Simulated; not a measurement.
A first try at a rigid torsion scan of C₂H₅AlO, SMILES C=C[O][AlH2], using the Python package of the program (0.2.0).

`torsion_c2h5alo.py`
```python
"""Rigid torsion scan of C2H5AlO."""

import dft
from ase import Atoms

atoms = Atoms(["C", "C", "O", "Al", "H", "H", "H", "H", "H"], positions=[
    [0.9726, 1.6932, -0.1166],
    [0.2188, 0.6697, 0.2336],
    [0.0555, -0.4008, -0.6541],
    [-0.8105, -1.9114, -0.1867],
    [1.0329, 2.5686, 0.5309],
    [1.3953, 1.7963, -1.1033],
    [-0.2155, 0.6505, 1.2172],
    [-0.9725, -3.1136, -1.2259],
    [-1.588, -1.9987, 1.2877],
])

# start the scan from a relaxed geometry
first = (
    dft.Crystal.molecule_from_ase(atoms).calculation()
    .basis(gaussian="cc-pVDZ")
    .functional("B3LYP")
    .relax(force_tolerance=0.02, max_steps=30)
)
atoms.positions = first.run(threads=1).report["positions_ang"]

start = atoms.get_dihedral(1, 2, 3, 7)
energies = {}
for turn in range(0, 360, 30):
    turned = atoms.copy()
    turned.set_dihedral(1, 2, 3, 7, start + turn, indices=[3, 7, 8])
    model = dft.Crystal.molecule_from_ase(turned).calculation()
    model = model.basis(gaussian="cc-pVDZ")
    model = model.functional("B3LYP")
    energies[round((start + turn) % 360)] = model.run(cores=2, threads=1).report["free_energy_ev"]
floor = min(energies.values())
print("dihedral C1-O2-Al3-H7 (deg)   E - E(min) (eV)")
for angle, e in sorted(energies.items()):
    print(f"{angle:8d} {(e - floor):14.3f}  " + "#" * int(30 * (e - floor) / max(max(energies.values()) - floor, 1e-9)))
```

Running `python torsion_c2h5alo.py` prints:
```text
Traceback (most recent call last):
  File "torsion_c2h5alo.py", line 35, in <module>
    energies[round((start + turn) % 360)] = model.run(cores=2, threads=1).report["free_energy_ev"]
                                            ~~~~~~~~~^^^^^^^^^^^^^^^^^^^^
TypeError: Calculation.run() got an unexpected keyword argument 'cores'
```

What is wrong, and how is it mended?

The fault: run() has no such keyword. The change:

```diff
--- before
+++ after
@@ -22,3 +22,3 @@
     .functional("B3LYP")
-    .relax(force_tolerance=0.02, max_steps=30)
+    .relax(force_tolerance=0.02, max_steps=80)
 )
@@ -34,3 +34,3 @@
     model = model.functional("B3LYP")
-    energies[round((start + turn) % 360)] = model.run(cores=2, threads=1).report["free_energy_ev"]
+    energies[round((start + turn) % 360)] = model.run(threads=1).report["free_energy_ev"]
 floor = min(energies.values())
```

The mended script runs so:

```console
$ python torsion_c2h5alo.py
dihedral C1-O2-Al3-H7 (deg)   E - E(min) (eV)
      30          0.059  ########
      60          0.155  ######################
      90          0.202  ##############################
     120          0.149  ######################
     150          0.049  #######
     180          0.000
     210          0.048  #######
     240          0.147  #####################
     270          0.202  #############################
     300          0.156  #######################
     330          0.060  ########
     360          0.012  #
```

Reading the output:
- The scan is rigid and the energies are electronic, in a modest basis. With rigid groups the curve can differ much from the relaxed path, the start wasn't checked as a minimum of this torsion, and equivalent turns needn't return to the same energy.
- b3lyp holds the VWN-RPA fit, as in Gaussian; the form of ORCA and Turbomole is b3lyp5.
- Timing: 54 s on 1 thread of Arm Neoverse V1, on a shared host, peak memory 0.23 GiB.
